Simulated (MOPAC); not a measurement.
# C2H7ClSeSi (SMILES C[Si](C)(Cl)[SeH]), step by step

Wanted: a geometry optimisation (singlet C2H7ClSeSi, PM6-D3), then the harmonic vibrations (singlet C2H7ClSeSi, PM6-D3), then energy and one-electron properties (singlet C2H7ClSeSi, PM6-D3), then a single-point energy (doublet C2H7ClSeSi−, PM6-D3), then a geometry optimisation (doublet C2H7ClSeSi−, PM6-D3) of C2H7ClSeSi. 

Program for the calculation: MOPAC 23.2.5.

4 further runs of the same task are left out: 4 set aside as unsound or not needed.

## 1. Starting point

C2H7ClSeSi has 12 atoms, charge 0, and is taken as a singlet. As SMILES, `C[Si](C)(Cl)[SeH]`. The shape comes from a force field and isn't a relaxed structure. This is one conformer, not always the lowest. The run starts from this shape.

Bond lengths: C1–Si2 1.843 Å, Si2–C3 1.837 Å, Si2–Cl4 2.095 Å, Si2–Se5 2.272 Å, C1–H6 1.102 Å, C1–H7 1.154 Å, C1–H8 1.057 Å, C3–H9 1.077 Å, C3–H10 1.126 Å, C3–H11 1.145 Å, Se5–H12 1.566 Å. Some angles: C1–Si2–C3 107.3°, C1–Si2–Cl4 112.2°, C1–Si2–Se5 111.1°, C3–Si2–Cl4 107.9°, C3–Si2–Se5 109.9°, Cl4–Si2–Se5 108.5°, Si2–C1–H6 110.8°, Si2–C1–H7 106.6°, Si2–C1–H8 110.5°, Si2–C3–H9 112.7°.

## 2. A structure relaxation at PM6-D3 (run 1)

calc.mop

```
pm6-d3 cycles=300 bfgs gnorm=0.5 threads=1 aux(precision=6)
C2H7ClSeSi, PM6-D3
C[Si](C)(Cl)[SeH]
C     -1.525600 +1    -0.414500 +1     0.131600 +1
Si     0.014000 +1     0.310100 +1    -0.576900 +1
C      1.426100 +1    -0.669600 +1     0.072100 +1
Cl     0.055200 +1     0.190200 +1    -2.668500 +1
Se     0.243600 +1     2.488100 +1     0.026500 +1
H     -1.553600 +1    -0.282600 +1     1.225300 +1
H     -2.403200 +1     0.218900 +1    -0.268900 +1
H     -1.644900 +1    -1.414600 +1    -0.187600 +1
H      1.354300 +1    -1.716300 +1    -0.172700 +1
H      2.406800 +1    -0.262700 +1    -0.303300 +1
H      1.467000 +1    -0.599400 +1     1.213900 +1
H      0.237000 +1     2.097100 +1     1.542500 +1
```

Launch:

```sh
mopac calc.mop
```

calc.out:

```text
MOPAC v23.2.5
PM6-D3 CALCULATION RESULTS
[...]
 *  GNORM      - EXIT WHEN GRADIENT NORM DROPS BELOW 0.500
[...]
           Empirical Formula: C2 H7 Si Cl Se  =    12 atoms
      MOLECULAR POINT GROUP   :   C1
[...]
 CYCLE:     1 TIME:   0.008 TIME LEFT:  2.00D  GRAD.:    37.779 HEAT: -79.16978
[...]
 CYCLE:    14 TIME:   0.008 TIME LEFT:  2.00D  GRAD.:     0.605 HEAT: -81.49240
[...]
     SCF FIELD WAS ACHIEVED
[...]
          FINAL HEAT OF FORMATION =        -81.49358 KCAL/MOL =    -340.96915 KJ/MOL
          COSMO AREA              =        152.24 SQUARE ANGSTROMS
          COSMO VOLUME            =        153.12 CUBIC ANGSTROMS
          GRADIENT NORM           =          0.49745          =       0.14360 PER ATOM
          IONIZATION POTENTIAL    =          9.010300 EV
          HOMO LUMO ENERGIES (EV) =         -9.010 -0.289
          NO. OF FILLED LEVELS    =         16
          MOLECULAR WEIGHT        =        173.5758         POINT GROUP:  Cs
[...]
 DIPOLE           X         Y         Z       TOTAL
 POINT-CHG.     0.018     0.165     2.444     2.450
 HYBRID        -0.099    -1.001     0.426     1.093
 SUM           -0.080    -0.836     2.871     2.991
[...]
 * JOB ENDED NORMALLY *
[...]
```

It took 0.1 s on 1 thread of Arm Neoverse V1, shared host.

The path in brief:

```csv
step,energy from the first frame kept (eV),largest force (eV/Å)
0,0.0000,1.1158
1,-0.0222,0.5319
2,-0.0446,0.4292
3,-0.0695,0.3535
4,-0.0856,0.1770
5,-0.0930,0.1534
6,-0.0973,0.1506
7,-0.0993,0.0820
8,-0.1001,0.0430
9,-0.1003,0.0284
10,-0.1005,0.0171
11,-0.1005,0.0171
12,-0.1006,0.0136
13,-0.1007,0.0110
```

After the run. Bond lengths: C1–Si2 1.853 Å, Si2–C3 1.853 Å, Si2–Cl4 2.056 Å, Si2–Se5 2.214 Å, C1–H6 1.100 Å, C1–H7 1.102 Å, C1–H8 1.105 Å, C3–H9 1.105 Å, C3–H10 1.103 Å, C3–H11 1.100 Å, Se5–H12 1.480 Å. Some angles: C1–Si2–C3 108.4°, C1–Si2–Cl4 106.2°, C1–Si2–Se5 112.7°, C3–Si2–Cl4 106.2°, C3–Si2–Se5 112.5°, Cl4–Si2–Se5 110.4°, Si2–C1–H6 113.6°, Si2–C1–H7 112.5°, Si2–C1–H8 109.1°, Si2–C3–H9 109.0°.

## 3. Vibrational wavenumbers at PM6-D3 (run 2)

mol.mop

```
PM6-D3 ISOTOPE THERMO(200,400,100) FORCE AUX(PRECISION=6) T=10M THREADS=1
C2H7ClSeSi

C     -1.542260 +1    -0.376033 +1     0.105527 +1
Si     0.038057 +1     0.370448 +1    -0.509556 +1
C      1.450220 +1    -0.661872 +1     0.100393 +1
Cl     0.014057 +1     0.157874 +1    -2.553976 +1
Se     0.248516 +1     2.503712 +1     0.043209 +1
H     -1.608359 +1    -0.426687 +1     1.202111 +1
H     -2.432934 +1     0.162817 +1    -0.257522 +1
H     -1.625438 +1    -1.411452 +1    -0.272722 +1
H      1.310644 +1    -1.702933 +1    -0.243821 +1
H      2.418259 +1    -0.322618 +1    -0.304665 +1
H      1.541385 +1    -0.693149 +1     1.195664 +1
H      0.190827 +1     1.945832 +1     1.413015 +1
```

Launch:

```sh
mopac mol.mop
```

mol.out:

```text
MOPAC v23.2.5
PM6-D3 CALCULATION RESULTS
[...]
           Empirical Formula: C2 H7 Si Cl Se  =    12 atoms
      MOLECULAR POINT GROUP   :   Cs
[...]
 DIPOLE           X         Y         Z       TOTAL
 POINT-CHG.    -0.729     1.009    -2.110     2.450
 HYBRID        -0.629     0.866     0.217     1.093
 SUM           -1.358     1.876    -1.893     2.991
          GRADIENT NORM =   0.50229
[...]
          ZERO POINT ENERGY      46.952 KCAL/MOL
[...]
 FREQUENCY            50.67         C  3 -- H 10         +13.5% (322.2%)     10.2%
[...]
 FREQUENCY           110.72         C  1 -- H  7         +16.8% (324.3%)      0.1%
[...]
 FREQUENCY          2676.27         C  3 -- H 11         +27.4% ( 53.9%)     97.3%
[...]
 FREQUENCY          2678.06         C  1 -- H  6         +28.7% ( 55.1%)     98.7%
[...]
 FREQUENCY          2748.27         C  3 -- H 10         +18.5% ( 41.5%)     96.1%
[...]
 FREQUENCY          2752.13         C  1 -- H  6         +18.0% ( 41.0%)     96.5%
[...]
           FORCE CONSTANT IN CARTESIAN COORDINATES (Millidynes/A)
    ATOM   CHEMICAL       X               Y               Z
   NUMBER   SYMBOL  FORCE CONSTANT  FORCE CONSTANT  FORCE CONSTANT
      1       C        5.686674        5.661479        5.585317
      2      Si        4.988830        4.768457        3.380031
      3       C        5.706942        5.641871        5.584657
      4      Cl        0.328437        0.477475        1.703892
      5      Se        1.441368        2.545986        2.181295
      6       H        1.056415        1.223900        2.725048
      7       H        1.018680        3.498984        0.508197
      8       H        0.864430        1.303104        2.800840
      9       H        0.913587        1.253954        2.800833
     10       H        4.030577        0.486353        0.508930
[...]
 * JOB ENDED NORMALLY *
[...]
```

Wall time 0.28 s (1 thread of Arm Neoverse V1, shared host).

## 4. The charge distribution at PM6-D3 (run 3)

run.mop

```
MULLIK VECTORS SINGLET 1SCF PM6-D3 AUX(PRECISION=6) T=10M THREADS=1
C2H7ClSeSi, PM6-D3
C[Si](C)(Cl)[SeH]
C     -1.542260 +1    -0.376033 +1     0.105527 +1
Si     0.038057 +1     0.370448 +1    -0.509556 +1
C      1.450220 +1    -0.661872 +1     0.100393 +1
Cl     0.014057 +1     0.157874 +1    -2.553976 +1
Se     0.248516 +1     2.503712 +1     0.043209 +1
H     -1.608359 +1    -0.426687 +1     1.202111 +1
H     -2.432934 +1     0.162817 +1    -0.257522 +1
H     -1.625438 +1    -1.411452 +1    -0.272722 +1
H      1.310644 +1    -1.702933 +1    -0.243821 +1
H      2.418259 +1    -0.322618 +1    -0.304665 +1
H      1.541385 +1    -0.693149 +1     1.195664 +1
H      0.190827 +1     1.945832 +1     1.413015 +1
```

Launch:

```sh
mopac run.mop
```

run.out:

```text
MOPAC v23.2.5
PM6-D3 CALCULATION RESULTS
[...]
           Empirical Formula: C2 H7 Si Cl Se  =    12 atoms
      MOLECULAR POINT GROUP   :   Cs
[...]
     SCF FIELD WAS ACHIEVED
[...]
          FINAL HEAT OF FORMATION =        -81.49358 KCAL/MOL =    -340.96912 KJ/MOL
          COSMO AREA              =        152.24 SQUARE ANGSTROMS
          COSMO VOLUME            =        153.12 CUBIC ANGSTROMS
          IONIZATION POTENTIAL    =          9.010311 EV
          HOMO LUMO ENERGIES (EV) =         -9.010 -0.289
          NO. OF FILLED LEVELS    =         16
          MOLECULAR WEIGHT        =        173.5758         POINT GROUP:  Cs
[...]
              NET ATOMIC CHARGES AND DIPOLE CONTRIBUTIONS
  ATOM NO.   TYPE          CHARGE      No. of ELECS.   s-Pop       p-Pop       d-Pop
    1          C          -0.718324        4.7183     1.08278     3.63555
    2         Si           0.494157        3.5058     1.10849     1.56048     0.83687
    3          C          -0.718260        4.7183     1.08274     3.63552
    4         Cl          -0.206480        7.2065     1.99277     5.21135     0.00237
    5         Se          -0.098278        6.0983     1.99130     4.10697
    6          H           0.181209        0.8188     0.81879
    7          H           0.192728        0.8073     0.80727
    8          H           0.193255        0.8067     0.80675
    9          H           0.192923        0.8071     0.80708
   10          H           0.193147        0.8069     0.80685
   11          H           0.181107        0.8189     0.81889
   12          H           0.112815        0.8872     0.88719
[...]
 * JOB ENDED NORMALLY *
[...]
```

It took 0.04 s on 1 thread of Arm Neoverse V1, shared host.

Atomic charges (e):

```csv
atom,program's own,Mulliken
C1,-0.718,-0.930
Si2,+0.494,+0.987
C3,-0.718,-0.930
Cl4,-0.206,-0.270
Se5,-0.098,-0.316
H6,+0.181,+0.212
H7,+0.193,+0.226
H8,+0.193,+0.224
H9,+0.193,+0.223
H10,+0.193,+0.226
H11,+0.181,+0.212
H12,+0.113,+0.137
```

## 5. The doublet anion: the energy at PM6-D3 (run 4)

calc.mop

```
PM6-D3 DOUBLET 1SCF CHARGE=-1 DISP UHF AUX(PRECISION=6) THREADS=1
C2H7ClSeSi

C     -1.542260 1    -0.376033 1     0.105527 1
Si     0.038057 1     0.370448 1    -0.509556 1
C      1.450220 1    -0.661872 1     0.100393 1
Cl     0.014057 1     0.157874 1    -2.553976 1
Se     0.248516 1     2.503712 1     0.043209 1
H     -1.608359 1    -0.426687 1     1.202111 1
H     -2.432934 1     0.162817 1    -0.257522 1
H     -1.625438 1    -1.411452 1    -0.272722 1
H      1.310644 1    -1.702933 1    -0.243821 1
H      2.418259 1    -0.322618 1    -0.304665 1
H      1.541385 1    -0.693149 1     1.195664 1
H      0.190827 1     1.945832 1     1.413015 1
```

Launch:

```sh
mopac calc.mop
```

calc.out:

```text
MOPAC v23.2.5
PM6-D3 CALCULATION RESULTS
[...]
           Empirical Formula: C2 H7 Si Cl Se  =    12 atoms
      MOLECULAR POINT GROUP   :   Cs
[...]
     SCF FIELD WAS ACHIEVED
[...]
                              SUM =        -92.73929 KCAL/MOL = FINAL HEAT OF FORMATION
          TOTAL ENERGY            =       -812.57570 EV
          ELECTRONIC ENERGY       =      -2848.62851 EV
          CORE-CORE REPULSION     =       2036.05281 EV
          COSMO AREA              =        152.24 SQUARE ANGSTROMS
          COSMO VOLUME            =        153.12 CUBIC ANGSTROMS
          IONIZATION POTENTIAL    =          0.681069 EV
          ALPHA SOMO LUMO (EV)    =         -0.681  4.165
          BETA  SOMO LUMO (EV)    =         -4.090  4.664
          NO. OF ALPHA ELECTRONS  =         17
          NO. OF BETA  ELECTRONS  =         16
          MOLECULAR WEIGHT        =        173.5758         POINT GROUP:  Cs
[...]
 DIPOLE           X         Y         Z       TOTAL
 POINT-CHG.     0.098     0.977     1.727     1.986
 HYBRID        -0.196    -2.073     1.287     2.448
 SUM           -0.098    -1.096     3.014     3.208
[...]
                    (S**2)  =    0.756833
[...]
 * JOB ENDED NORMALLY *
[...]
```

Wall time 0.04 s (1 thread of Arm Neoverse V1, shared host).

## 6. The doublet anion: a geometry optimisation at PM6-D3 (run 5)

job.mop

```
PM6-D3 CHARGE=-1 DOUBLET UHF CYCLES=200 GNORM=0.5 EF AUX(PRECISION=6) THREADS=1
C2H7ClSeSi optimise

C     -1.542260 +1    -0.376033 +1     0.105527 +1
Si     0.038057 +1     0.370448 +1    -0.509556 +1
C      1.450220 +1    -0.661872 +1     0.100393 +1
Cl     0.014057 +1     0.157874 +1    -2.553976 +1
Se     0.248516 +1     2.503712 +1     0.043209 +1
H     -1.608359 +1    -0.426687 +1     1.202111 +1
H     -2.432934 +1     0.162817 +1    -0.257522 +1
H     -1.625438 +1    -1.411452 +1    -0.272722 +1
H      1.310644 +1    -1.702933 +1    -0.243821 +1
H      2.418259 +1    -0.322618 +1    -0.304665 +1
H      1.541385 +1    -0.693149 +1     1.195664 +1
H      0.190827 +1     1.945832 +1     1.413015 +1
```

Launch:

```sh
mopac job.mop
```

job.out:

```text
MOPAC v23.2.5
PM6-D3 CALCULATION RESULTS
[...]
 *  GNORM      - EXIT WHEN GRADIENT NORM DROPS BELOW 0.500
[...]
           Empirical Formula: C2 H7 Si Cl Se  =    12 atoms
      MOLECULAR POINT GROUP   :   Cs
[...]
 CYCLE:     1 TIME:   0.016 TIME LEFT:  2.00D  GRAD.:    77.834 HEAT: -92.73929
[...]
 CYCLE:    34 TIME:   0.008 TIME LEFT:  2.00D  GRAD.:     0.476 HEAT: -103.2326
[...]
     SCF FIELD WAS ACHIEVED
[...]
          FINAL HEAT OF FORMATION =       -103.23263 KCAL/MOL =    -431.92531 KJ/MOL
          COSMO AREA              =        153.63 SQUARE ANGSTROMS
          COSMO VOLUME            =        153.83 CUBIC ANGSTROMS
          GRADIENT NORM           =          0.47580          =       0.13735 PER ATOM
          IONIZATION POTENTIAL    =          1.808348 EV
          ALPHA SOMO LUMO (EV)    =         -1.808  4.258
          BETA  SOMO LUMO (EV)    =         -4.419  3.810
          NO. OF ALPHA ELECTRONS  =         17
          NO. OF BETA  ELECTRONS  =         16
          MOLECULAR WEIGHT        =        173.5758         POINT GROUP:  Cs
[...]
 DIPOLE           X         Y         Z       TOTAL
 POINT-CHG.     0.178     1.745     1.973     2.640
 HYBRID        -0.192    -1.758     0.863     1.968
 SUM           -0.014    -0.013     2.837     2.837
[...]
                    (S**2)  =    0.761973
[...]
 * JOB ENDED NORMALLY *
[...]
```

Wall time 0.26 s (1 thread of Arm Neoverse V1, shared host).

Steps, from the record of the run:

```csv
step,energy from the first frame kept (eV),largest force (eV/Å)
0,0.0000,2.1669
2,-0.2062,0.4932
4,-0.2526,0.2579
6,-0.3120,0.4839
8,-0.3590,0.9557
10,-0.4118,0.4068
12,-0.4301,0.2172
14,-0.4336,0.0730
16,-0.4378,0.1399
18,-0.4444,0.1634
20,-0.4503,0.0714
22,-0.4529,0.0512
24,-0.4539,0.0393
26,-0.4545,0.0237
28,-0.4546,0.0164
30,-0.4548,0.0262
32,-0.4550,0.0127
33,-0.4550,0.0112
```

After the run. Bond lengths: C1–Si2 1.906 Å, Si2–C3 1.906 Å, Si2–Cl4 2.160 Å, Si2–Se5 2.165 Å, C1–H6 1.093 Å, C1–H7 1.097 Å, C1–H8 1.094 Å, C3–H9 1.094 Å, C3–H10 1.097 Å, C3–H11 1.093 Å, Se5–H12 1.483 Å. Some angles: C1–Si2–C3 103.7°, C1–Si2–Cl4 100.2°, C1–Si2–Se5 114.7°, C3–Si2–Cl4 100.0°, C3–Si2–Se5 114.9°, Cl4–Si2–Se5 120.7°, Si2–C1–H6 111.7°, Si2–C1–H7 108.7°, Si2–C1–H8 110.0°, Si2–C3–H9 110.1°.

## 7. Outcome

| quantity | value |
| --- | --- |
| run 1, PM6-D3: dipole moment | 2.99 D |
| run 1, PM6-D3: HOMO energy | -9.01 eV |
| run 1, PM6-D3: LUMO energy | -0.29 eV |
| run 1, PM6-D3: HOMO–LUMO gap | 8.72 eV |
| run 1, PM6-D3: heat of formation | -81.5 kcal/mol |
| run 2, PM6-D3: lowest harmonic wavenumber | 51 cm⁻¹ |
| run 2, PM6-D3: highest harmonic wavenumber | 2752 cm⁻¹ |
| run 2, PM6-D3: zero-point energy | 196.4 kJ/mol |
| doublet anion, run 4: total energy | -29.86161 Eh |
| doublet anion, run 4: HOMO energy (over α and β) | -0.68 eV |
| doublet anion, run 4: LUMO energy (over α and β) | 4.17 eV |
| doublet anion, run 4: dispersion energy | -13.34 kJ/mol |
| doublet anion, run 4: heat of formation | -92.7 kcal/mol |
| doublet anion, run 4: ⟨S²⟩ | 0.757 |
| doublet anion, run 5: HOMO energy (over α and β) | -1.81 eV |
| doublet anion, run 5: LUMO energy (over α and β) | 3.81 eV |
| doublet anion, run 5: heat of formation | -103.2 kcal/mol |
| doublet anion, run 5: ⟨S²⟩ | 0.762 |
| vertical electron affinity (to the doublet anion) | 0.488 eV |
| adiabatic electron affinity (to the doublet anion, no zero-point term) | 0.943 eV |

**Reading.** At fixed nuclei the extra electron is bound by 0.49 eV (11.2 kcal/mol). A minimal valence basis can't be trusted even for the sign of an electron affinity. The adiabatic electron affinity (to the doublet anion, no zero-point term) is 0.94 eV (21.7 kcal/mol). All 30 modes (run 2, PM6-D3) are real, so the shape is a minimum at this level. Mulliken charges (run 3, PM6-D3) run from -0.93 on C1 to +0.99 on Si2.
